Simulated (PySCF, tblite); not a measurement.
# C₂H₆Se₂: geometry, vibrations

What do calculations give for the geometry, vibrations of C₂H₆Se₂ (`C[Se][Se]C`)?

Computed with tblite 0.8.0 and PySCF 2.14.0 and routines of our own; the level stands in each step. Atoms count from 0.

## 1. The starting structure

10 atoms, charge 0, multiplicity 1; geometry from: start built from the parent or by distance geometry.

## 2. Relaxing the molecule with GFN2-xTB

The job: settings as JSON, then the geometry in Å.

```
{"job": {"kind": "relax", "xc": "GFN2-xTB", "basis": "xTB"}, "charge": 0, "multiplicity": 1}
C     -1.856000    -0.134800     0.318300
Se    -0.837800     0.966200    -0.929300
Se     0.880800    -0.725600    -1.041900
C      1.866300     0.120900     0.381300
H     -1.291800    -0.323300     1.258800
H     -2.815600     0.409900     0.577800
H     -2.132500    -1.087800    -0.169000
H      2.806100    -0.468400     0.587600
H      1.266900     0.109300     1.326500
H      2.131400     1.142900     0.129700
```

Launch:

```
> OMP_NUM_THREADS=1 python redox_run.py task.json out
```

This one command runs all jobs of the session in turn.

The log of the run:

```text
step      E/eV     max force
  0    -372.69882    1.864
  1    -372.82601    0.898
  2    -372.87260    0.537
  3    -372.88553    0.325
  4    -372.89562    0.233
  5    -372.89891    0.239
  6    -372.90789    0.240
  7    -372.91769    0.263
  8    -372.92924    0.290
  9    -372.93659    0.216
 10    -372.94106    0.175
 11    -372.94452    0.182
 12    -372.94802    0.146
 13    -372.94998    0.102
 14    -372.95076    0.078
 15    -372.95121    0.072
 16    -372.95152    0.046
 17    -372.95170    0.039
 18    -372.95180    0.027
 19    -372.95188    0.027
 20    -372.95195    0.026
 21    -372.95203    0.029
 22    -372.95215    0.041
 23    -372.95238    0.067
 24    -372.95285    0.106
 25    -372.95362    0.132
 26    -372.95456    0.116
 27    -372.95545    0.105
 28    -372.95618    0.096
 29    -372.95683    0.085
 30    -372.95763    0.083
 31    -372.95818    0.062
 32    -372.95844    0.046
 33    -372.95863    0.048
 34    -372.95885    0.041
 35    -372.95903    0.035
 36    -372.95911    0.018
 37    -372.95914    0.014
 38    -372.95915    0.012
 39    -372.95917    0.011
 40    -372.95918    0.010
```

The steps of the relaxation: (not every step is listed)

```tsv
step	energy from step 0 (eV)	largest force (eV/Å)
0	0.0000	1.8637
1	-0.1272	0.8977
2	-0.1738	0.5366
3	-0.1867	0.3246
4	-0.1968	0.2331
5	-0.2001	0.2393
6	-0.2091	0.2397
7	-0.2189	0.2629
8	-0.2304	0.2901
10	-0.2422	0.1755
12	-0.2492	0.1456
14	-0.2519	0.0782
16	-0.2527	0.0456
18	-0.2530	0.0272
20	-0.2531	0.0264
22	-0.2533	0.0410
24	-0.2540	0.1060
26	-0.2557	0.1162
28	-0.2574	0.0962
30	-0.2588	0.0833
32	-0.2596	0.0463
34	-0.2600	0.0415
35	-0.2602	0.0352
36	-0.2603	0.0181
37	-0.2603	0.0145
38	-0.2603	0.0119
39	-0.2603	0.0107
40	-0.2604	0.0100
```

Close pairs (by a distance rule), those that changed most:

```tsv
bond	before (Å)	after (Å)	change (Å)
Se1–Se2	2.414	2.293	-0.121
C0–H5	1.134	1.085	-0.048
Se2–C3	1.927	1.972	+0.045
C3–H7	1.128	1.086	-0.043
C3–H8	1.119	1.086	-0.033
C0–H4	1.113	1.086	-0.027
C0–Se1	1.951	1.972	+0.021
C0–H6	1.105	1.086	-0.020
```

The final coordinates are the input of the step that follows.

## 3. Harmonic vibrations with GFN2-xTB

The job: settings as JSON, then the geometry in Å.

```
{"job": {"kind": "ir", "xc": "GFN2-xTB", "basis": "xTB"}, "charge": 0, "multiplicity": 1}
C     -2.046527    -0.155971     0.325451
Se    -0.872365     0.833990    -0.911472
Se     0.915023    -0.598172    -1.022100
C      2.046168     0.132930     0.418806
H     -1.556392    -0.259279     1.289216
H     -2.958352     0.423311     0.430686
H     -2.267941    -1.131482    -0.097220
H      2.957742    -0.456139     0.438590
H      1.526356     0.048342     1.368846
H      2.274053     1.171778     0.199075
```

The log of the run:

```text
mode    cm-1     km/mol
  1      62.2      1.85
  2      85.5      0.05
  3      94.3      0.08
  4     152.6      0.36
  5     160.5      0.50
  6     268.2      0.52
  7     541.5     50.38
  8     542.8     21.18
  9     855.7     60.92
 10     858.6      5.70
 11     867.8      6.15
 12     873.3      7.45
 13    1276.5      7.33
 14    1277.3      7.22
 15    1428.8     11.53
 16    1430.1      0.27
 17    1431.8      8.04
 18    1433.2      8.27
 19    3016.4      3.39
 20    3017.3      3.26
 21    3028.4      8.06
 22    3029.3      8.93
 23    3040.7      7.01
 24    3042.0      8.26
ZPE 190.295  H(298)-E 212.633  G(298)-E 104.555 kJ/mol  S 362.49 J/(mol K)
```

Which atoms move in the most intense modes:

```tsv
cm⁻¹	km/mol	atoms
542	50.4	C3 49 %, C0 23 %, Se2 11 %
543	21.2	C0 49 %, C3 23 %, Se1 10 %
856	60.9	H5 27 %, H7 22 %, H4 12 %, H8 10 %
1429	11.5	H7 25 %, H5 23 %, H9 19 %, H6 14 %
1433	8.3	H8 29 %, H4 22 %, H9 15 %, H6 15 %
3028	8.1	H9 52 %, H8 24 %
3029	8.9	H6 49 %, H4 28 %
3042	8.3	H5 84 %
```

## 4. Optimising the geometry at PBE0-D3(BJ)/ma-def2-SVP

The job, as its differences from that of step 3:

```diff
@@ -1,2 +1,2 @@
-{"job": {"kind": "ir", "xc": "GFN2-xTB", "basis": "xTB"}, "charge": 0, "multiplicity": 1}
+{"job": {"xc": "PBE0", "basis": "ma-def2-SVP", "d3": "d3bj", "grid": 1, "kind": "geom"}, "charge": 0, "multiplicity": 1}
 C     -2.046527    -0.155971     0.325451
```

The log of the run:

```text
step   0  E = -4881.64291067  max force = 0.011287
step   1  E = -4881.64397185  max force = 0.003219
step   2  E = -4881.64407832  max force = 0.000725
step   3  E = -4881.64404922  max force = 0.002492
step   4  E = -4881.64411245  max force = 0.000519
step   5  E = -4881.64412080  max force = 0.000142
optimisation converged
```

Run time: 33 s. Hardware: 1 thread of Intel Xeon 6975P-C, shared host; peak memory 0.56 GiB.

Step by step:

```tsv
step	energy from step 0 (eV)	largest force component (eV/Å)
0	0.0000	0.5804
1	-0.0289	0.1655
2	-0.0318	0.0373
3	-0.0310	0.1281
4	-0.0327	0.0267
5	-0.0329	0.0073
```

Close pairs (by a distance rule), those that changed most:

```tsv
bond	before (Å)	after (Å)	change (Å)
Se1–Se2	2.293	2.316	+0.023
Se2–C3	1.972	1.951	-0.022
C0–Se1	1.972	1.951	-0.021
C0–H5	1.085	1.100	+0.015
C3–H7	1.086	1.100	+0.015
C0–H4	1.086	1.097	+0.011
C3–H8	1.086	1.097	+0.011
C0–H6	1.086	1.097	+0.011
```

The next job starts from the end point, and lists it.

```tsv
at the end point	value
point group (found at 0.08 Å tolerance)	C2
rotational constants (GHz, main isotopes)	5.207, 1.461, 1.409
dipole moment (D)	1.99
```

## 5. Harmonic vibrations (C₂H₆Se₂): PBE0-D3(BJ)/ma-def2-SVP

The job: settings as JSON, then the geometry in Å.

```
{"job": {"xc": "PBE0", "basis": "ma-def2-SVP", "d3": "d3bj", "grid": 2, "kind": "hessian"}, "charge": 0, "multiplicity": 1}
C     -2.004004     0.108799     0.234395
Se    -0.735988     0.912135    -1.011197
Se     0.925540    -0.701888    -1.022818
C      1.988037    -0.128458     0.509246
H     -1.569580     0.038162     1.239388
H     -2.877996     0.776350     0.261267
H     -2.309209    -0.881925    -0.123977
H      2.877584    -0.775291     0.529481
H      1.425362    -0.253474     1.442860
H      2.297049     0.916280     0.382321
```

The log of the run:

```text
coarse grid: 39856 points
cycle   1  E = -4881.6301771675  dE = -1.670e+00  |g| = 2.606e-01  |ddm| = 3.252e+00
cycle   2  E = -4881.6328202568  dE = -2.643e-03  |g| = 2.321e-01  |ddm| = 4.584e-01
cycle   3  E = -4881.6433107377  dE = -1.049e-02  |g| = 5.062e-02  |ddm| = 2.214e-01
cycle   4  E = -4881.6440902631  dE = -7.795e-04  |g| = 9.256e-03  |ddm| = 8.209e-02
cycle   5  E = -4881.6441190905  dE = -2.883e-05  |g| = 2.277e-03  |ddm| = 2.466e-02
cycle   6  E = -4881.6441207642  dE = -1.674e-06  |g| = 3.745e-04  |ddm| = 5.475e-03
final grid: 80800 points
cycle   7  E = -4881.6440585767  dE = -6.754e-08  |g| = 3.973e-04  |ddm| = 2.710e-03
cycle   8  E = -4881.6440585749  dE =  1.857e-09  |g| = 4.073e-04  |ddm| = 1.220e-03
cycle   9  E = -4881.6440586111  dE = -3.620e-08  |g| = 1.497e-05  |ddm| = 5.551e-04
cycle  10  E = -4881.6440586111  dE = -6.003e-11  |g| = 8.044e-06  |ddm| = 2.912e-05
converged SCF energy = -4881.6440586111

mode    cm-1
  1      79.2
  2     124.6
  3     134.7
  4     170.7
  5     185.6
  6     297.8
  7     601.2
  8     602.0
  9     899.2
 10     901.8
 11     903.6
 12     911.1
 13    1286.8
 14    1292.0
 15    1425.6
 16    1429.5
 17    1442.5
 18    1446.2
 19    3070.1
 20    3071.0
 21    3189.0
 22    3189.1
 23    3209.5
 24    3209.6
ZPE 197.818  H(298)-E 219.099  G(298)-E 113.323 kJ/mol  S 354.77 J/(mol K)
```

Run time: 3.1 min. Hardware: 1 thread of Intel Xeon 6975P-C, shared host; peak memory 2.1 GiB.

Zero-point energy 197.82 kJ/mol (xTB gave 190.29).

## 6. What came out

| quantity | value |
| --- | --- |
| strongest single infrared mode (GFN2-xTB) | 856 cm⁻¹, 61 km/mol |
| zero-point energy (GFN2-xTB) | 45.5 kcal/mol |
| point group | C2 |
| rotational constants (main isotopes) | 5.21, 1.46, 1.41 GHz |

No mode is imaginary among the 24: a minimum at this level. GFN2-xTB is a fitted tight-binding method: band positions and strengths are rough. Its intensities can rank the bands wrongly. The optimisation took 5 steps and gained 0.033 eV; among the close pairs (by a distance rule), Se1–Se2 changed most, from 2.293 to 2.316 Å (PBE0/ma-def2-SVP).
